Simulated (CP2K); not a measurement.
# BSiH4O2 (SMILES O[B]O[SiH3]) at GFN2-xTB

Aim: the energy change on altering one bond length of BSiH4O2 at GFN2-xTB, from 2 runs. 

Program for the calculation: CP2K 2026.2.

3 further runs of the same task are left out: 3 set aside as unsound or not needed.

### Step 1. The structure to begin with

The species is BSiH4O2 (8 atoms), meant as a doublet with charge 0. SMILES: `O[B]O[SiH3]`. Geometry: relaxed at GFN2-xTB. This is one conformer, not always the lowest.

Bond lengths: O1–B2 1.362 Å, B2–O3 1.321 Å, O3–Si4 1.622 Å, O1–H5 0.955 Å, Si4–H6 1.462 Å, Si4–H7 1.464 Å, Si4–H8 1.463 Å. Angles: O1–B2–O3 120.2°, B2–O3–Si4 156.8°, B2–O1–H5 119.4°, O3–Si4–H6 103.6°, O3–Si4–H7 113.3°, O3–Si4–H8 103.6°, H6–Si4–H7 111.4°, H6–Si4–H8 113.5°, H7–Si4–H8 111.1°.

### Step 2. Energy and forces at GFN2-xTB

Contents of run.inp:

```
&GLOBAL
   PROJECT_NAME run
   RUN_TYPE ENERGY_FORCE
   PRINT_LEVEL MEDIUM
&END

&FORCE_EVAL
   METHOD QUICKSTEP
   &DFT
      MULTIPLICITY 2
      SPIN_POLARIZED T
      &QS
         METHOD XTB
         EPS_DEFAULT 1.0E-10
         &XTB
            GFN_TYPE TBLITE
            &TBLITE
               METHOD GFN2
            &END
            CHECK_ATOMIC_CHARGES F
         &END
      &END
      &POISSON
         PERIODIC NONE
         POISSON_SOLVER ANALYTIC
      &END
      &SCF
         SCF_GUESS ATOMIC
         EPS_SCF 1.0E-06
         MAX_SCF 150
         ADDED_MOS 8
         &DIAGONALIZATION
            ALGORITHM STANDARD
         &END
         &MIXING
            METHOD DIRECT_P_MIXING
            ALPHA 0.4
         &END
         &SMEAR ON
            METHOD FERMI_DIRAC
            ELECTRONIC_TEMPERATURE [K] 300
         &END
      &END
      &PRINT
         &MOMENTS
            PERIODIC F
            REFERENCE COM
            MAX_MOMENT 1
         &END
         &MO ON
            ENERGIES T
            OCCUPATION_NUMBERS T
            NDIGITS 6
            &EACH
               QS_SCF 0
            &END
            ADD_LAST NUMERIC
         &END
         &HIRSHFELD OFF
         &END
      &END
   &END
   &SUBSYS
      &CELL
         ABC 20.1 19.6 19.7
         PERIODIC NONE
      &END
      &COORD
         UNIT bohr
         O      2.5715204     2.1794022    -2.3622899
         B      2.9018634     0.5480773    -0.3979763
         O      0.9247186    -0.4813510     0.7241619
         Si    -2.0375594    -1.1250296     1.1794915
         H      4.0160838     2.8837221    -3.1821476
         H     -2.4885803    -0.3111812     3.7812475
         H     -3.7227605     0.1734391    -0.5883851
         H     -2.1652671    -3.8670977     0.8458792
      &END
      &TOPOLOGY
         &CENTER_COORDINATES
         &END
      &END
   &END
   &PRINT
      &FORCES ON
      &END
   &END
&END
```

Started as:

```console
$ OMP_NUM_THREADS=1 cp2k.psmp run.inp > run.out
```

The program printed:

```text
CP2K| version string:                                       CP2K version 2026.2
 CP2K| Input file name                                                   run.inp

 GLOBAL| Basis set file name                                           BASIS_SET
 GLOBAL| Potential file name                                           POTENTIAL
 GLOBAL| Coordinate file name                                      __STD_INPUT__
 GLOBAL| Method name                                                        CP2K
 GLOBAL| Project name                                                        run
 GLOBAL| Run type                                                   ENERGY_FORCE
 GLOBAL| FFT library                                                       FFTW3
 GLOBAL| Diagonalization library                                       ScaLAPACK
 GLOBAL| Global print level                                               MEDIUM
 GLOBAL| Total number of message passing processes                             1
 GLOBAL| Number of threads for this process                                    1
 GLOBAL| CPU model name                                                  UNKNOWN

 CELL| Volume [angstrom^3]:                                          7761.012000
 CELL| Vector a [angstrom]:      20.100     0.000     0.000   |a| =    20.100000
 CELL| Vector b [angstrom]:       0.000    19.600     0.000   |b| =    19.600000
 CELL| Vector c [angstrom]:       0.000     0.000    19.700   |c| =    19.700000
 CELL| Angle (b,c), alpha [degree]:                                    90.000000
 CELL| Angle (a,c), beta  [degree]:                                    90.000000
 CELL| Angle (a,b), gamma [degree]:                                    90.000000
 CELL| Numerically orthorhombic:                                             YES
 CELL| Periodicity                                                          NONE

 GENERATE|  Preliminary Number of Bonds generated:                             0
 GENERATE|  Achieved consistency in connectivity generation.

                  #####   #####        #     #   #     #       #
                 #     # #     #      #    ##### #     #   # #####  ####
                 #     # #           #       #   ###   #       #   #    #
                 #     #  #####     #        #   #  #  #   #   #   ######
                 #   # #       #   #         #   #   # #   #   #   #
                 #    #  #     #  #          #   #  #  # # #   #    #   #
                  #### #  #####  #           #   ###   ##  #   #     ###

                                   GFN2-xTB
                                 Version 0.0

 xTB| Parameter file                                             xTB1_parameters
 xTB| Basis expansion STO-NG                                                   6
 xTB| Basis expansion STO-NG for Hydrogen                                      4
 xTB| Repulsive pair potential accuracy                               0.1000E-09
 xTB| Repulsive enhancement factor                                      0.000000
 xTB| Halogen interaction potential                                            T
 xTB| Halogen interaction potential cutoff radius                         20.000
 xTB| Nonbonded interactions                                                   F
 xTB| vdW potential type:                                              DFTD3(BJ)
 xTB| D3 Dispersion: Parameter                                         dftd3.dat
 xTB| Huckel constants ks kp kd                        1.850     2.250     2.000
 xTB| Huckel constants ksp k2sh                                  2.080     2.850
 xTB| Mataga-Nishimoto exponent                                            2.000
 xTB| Repulsion potential exponent                                         1.500
 xTB| Coordination number scaling kcn(s) kcn(p) kc     0.006    -0.003    -0.005
 xTB| Electronegativity scaling                                           -0.007
 xTB| Halogen potential scaling kxr kx2                          1.300     0.440
 xTB| SCC mixer:                                                       AUTO
 xTB| tblite accuracy:                                                 1.000E+00
 xTB| tblite SCC mixer damping:                                            0.400
 xTB| tblite SCC mixer iterations:                                           250
 xTB| tblite SCC mixer memory:                                               250
 xTB| tblite SCC mixer solver:                                         GVD
 xTB| tblite SCC mixer omega0:                                         1.000E-02
 xTB| tblite SCC mixer min weight:                                     1.000E+00
 xTB| tblite SCC mixer max weight:                                     1.000E+05
 xTB| tblite SCC mixer weight factor:                                  1.000E-02

 ATOMIC KIND INFORMATION

  1. Atomic kind: O                                     Number of atoms:       2

     Orbital Basis Set                                                 O _STO-4G

       Number of orbital shell sets:                                           2
       Number of orbital shells:                                               2
       Number of primitive Cartesian functions:                                8
       Number of Cartesian basis functions:                                    4
       Number of spherical basis functions:                                    4
       Norm type:                                                              3

     AE Potential information for                                         Oxygen
       Gaussian exponent of the core charge distribution:               3.753049
       Electronic configuration (s p d ...):                       2   4   0   0

[... 119 lines left out ...]
 Number of orbital functions:                                                 25
 Number of independent orbital functions:                                     25

 SCF WAVEFUNCTION OPTIMIZATION

  Step     Update method      Time    Convergence         Total energy    Change
  ------------------------------------------------------------------------------
     1 TBLite/Diag 0.40E+00    0.0     0.43498409       -11.7506498558 -1.18E+01
     2 TBLite/Diag 0.40E+00    0.0     0.41986664       -13.0005062564 -1.25E+00
     3 TBLite/Diag 0.40E+00    0.0     0.09663107       -13.1818952076 -1.81E-01
     4 TBLite/Diag 0.40E+00    0.0     0.00682336       -13.1878008329 -5.91E-03
     5 TBLite/Diag 0.40E+00    0.0     0.01485178       -13.1949243779 -7.12E-03
     6 TBLite/Diag 0.40E+00    0.0     0.00801508       -13.1962276663 -1.30E-03
     7 TBLite/Diag 0.40E+00    0.0     0.00335607       -13.1963270934 -9.94E-05
     8 TBLite/Diag 0.40E+00    0.0     0.00119780       -13.1963291982 -2.10E-06
     9 TBLite/Diag 0.40E+00    0.0     0.00043910       -13.1963325322 -3.33E-06
    10 TBLite/Diag 0.40E+00    0.0     0.00026855       -13.1963324871  4.51E-08
    11 TBLite/Diag 0.40E+00    0.0     0.00010977       -13.1963327092 -2.22E-07
    12 TBLite/Diag 0.40E+00    0.0     0.00002097       -13.1963327109 -1.73E-09
    13 TBLite/Diag 0.40E+00    0.0     0.00000486       -13.1963327114 -5.36E-10
    14 TBLite/Diag 0.40E+00    0.0     0.00000286       -13.1963327115 -1.03E-10
    15 TBLite/Diag 0.40E+00    0.0     0.00000089       -13.1963327115  5.12E-13

  *** SCF run converged in    15 steps ***

  Core Hamiltonian energy:                                    -13.34596468105221
  Repulsive potential energy:                                   0.09078927965510
  Electrostatic energy:                                         0.07168920639884
  Self-consistent dispersion energy:                           -0.00386342298845
  Non-self consistent dispersion energy:                        0.00000065649260
  Correction for halogen bonding:                               0.00000000000000
  Electronic entropic energy:                                  -0.00000000309498
  Fermi energy:                                                -0.26692562949833

  Total energy:                                               -13.19633271152768
  Total energy (extrapolated to T->0):                        -13.19633270998019

 MULLIKEN POPULATION ANALYSIS

 # Atom  Element  Kind  Atomic population (alpha,beta)   Net charge  Spin moment
      1   O          1           3.246665     3.221564    -0.468229     0.025101
      3   O          1           3.190350     3.203149    -0.393499    -0.012798
      2   B          2           1.778176     0.873028     0.348796     0.905148
[... 4 lines of this table left out ...]
      8   H          4           0.545779     0.550194    -0.095973    -0.004415
 # Total charge and spin        12.000000    11.000000    -0.000000

 TB_DIPOLE| Dipole type                                             non-periodic
 TB_DIPOLE| Ref. Point [Bohr]      19.18793609      19.01588900      18.36067650
 TB_DIPOLE| Moment [a.u.]           0.41108348       0.04436058      -0.06592062
 TB_DIPOLE| Moment [Debye]          1.04486987       0.11275333      -0.16755348
 TB_DIPOLE| Derivative [a.u.]       0.00000000       0.00000000       0.00000000

 MO| ALPHA EIGENVALUES AND OCCUPATION NUMBERS
 MO|
 MO|  Index      Eigenvalue [a.u.]        Eigenvalue [eV]             Occupation
 MO|      1              -0.743970             -20.244448               1.000000
 MO|      2              -0.685769             -18.660737               1.000000
 MO|      3              -0.646544             -17.593349               1.000000
[... 21 lines of this table left out ...]
 MO|     25               0.865557              23.553011               0.000000
 MO| Sum:                                                              12.000000
 MO| E(Fermi):           -0.266926 a.u.         -7.263416 eV

 MO| BETA EIGENVALUES AND OCCUPATION NUMBERS
 MO|
 MO|  Index      Eigenvalue [a.u.]        Eigenvalue [eV]             Occupation
 MO|      1              -0.742535             -20.205400               1.000000
 MO|      2              -0.681188             -18.536072               1.000000
 MO|      3              -0.638799             -17.382606               1.000000
[... 15 lines of this table left out ...]
 MO|     19               0.116116               3.159685               0.000000
 MO| Sum:                                                              11.000000
 MO| E(Fermi):           -0.266926 a.u.         -7.263416 eV

 ENERGY| Total FORCE_EVAL ( QS ) energy [hartree]            -13.196332711527683

 FORCES| Atomic forces [hartree/bohr]
 FORCES|   Atom     x               y               z               |f|
 FORCES|      1 -2.23438302E-03  6.22138774E-04 -1.58397002E-03   2.80864471E-03
 FORCES|      2  4.60360619E-03  1.82574704E-04  2.50301537E-04   4.61401932E-03
 FORCES|      3 -4.43827072E-03 -1.35669745E-03  1.10491117E-03   4.77071312E-03
[... 5 lines of this table left out ...]
 FORCES| Sum     1.60760077E-16  3.08997619E-18 -1.46367293E-17
 FORCES| Total atomic force                                       1.61454589E-16

 MEMORY| Estimated peak process memory [MiB]                                 140

 -------------------------------------------------------------------------------
 ----                             MULTIGRID INFO                            ----
 -------------------------------------------------------------------------------
 total grid count     :           930              cutoff [a.u.]            1.00

 -------------------------------------------------------------------------------
 -                                                                             -
 -                                T I M I N G                                  -
 -                                                                             -
 -------------------------------------------------------------------------------
 SUBROUTINE                       CALLS  ASD         SELF TIME        TOTAL TIME
                                MAXIMUM       AVERAGE  MAXIMUM  AVERAGE  MAXIMUM
 CP2K                                 1  1.0    0.003    0.003    0.063    0.063
 qs_forces                            1  2.0    0.000    0.000    0.055    0.055
 qs_energies                          1  3.0    0.000    0.000    0.052    0.052
 scf_env_do_scf                       1  4.0    0.000    0.000    0.047    0.047
 scf_env_do_scf_inner_loop           15  5.0    0.005    0.005    0.047    0.047
 qs_scf_new_mos                      15  6.0    0.000    0.000    0.033    0.033
 cp_dbcsr_plus_fm_fm_t               34  7.9    0.000    0.000    0.021    0.021
 calculate_dm_sparse                 32  7.0    0.000    0.000    0.020    0.020
 dbcsr_multiply_generic              34  8.9    0.001    0.001    0.016    0.016
 make_m2s                            68  9.9    0.001    0.001    0.008    0.008
 copy_dbcsr_to_fm                    60  7.4    0.000    0.000    0.007    0.007
 rebuild_ks_matrix                   16  6.8    0.000    0.000    0.007    0.007
 build_tblite_ks_matrix              16  7.8    0.006    0.006    0.007    0.007
 qs_ks_update_qs_env                 15  6.0    0.000    0.000    0.006    0.006
 qs_diis_b_step                      14  7.0    0.000    0.000    0.006    0.006
 -------------------------------------------------------------------------------

 -------------------------------------------------------------------------------
```

It took 0.32 s on 1 thread of Arm Neoverse V1, shared host.

(Part 1 of 2 ends here.)
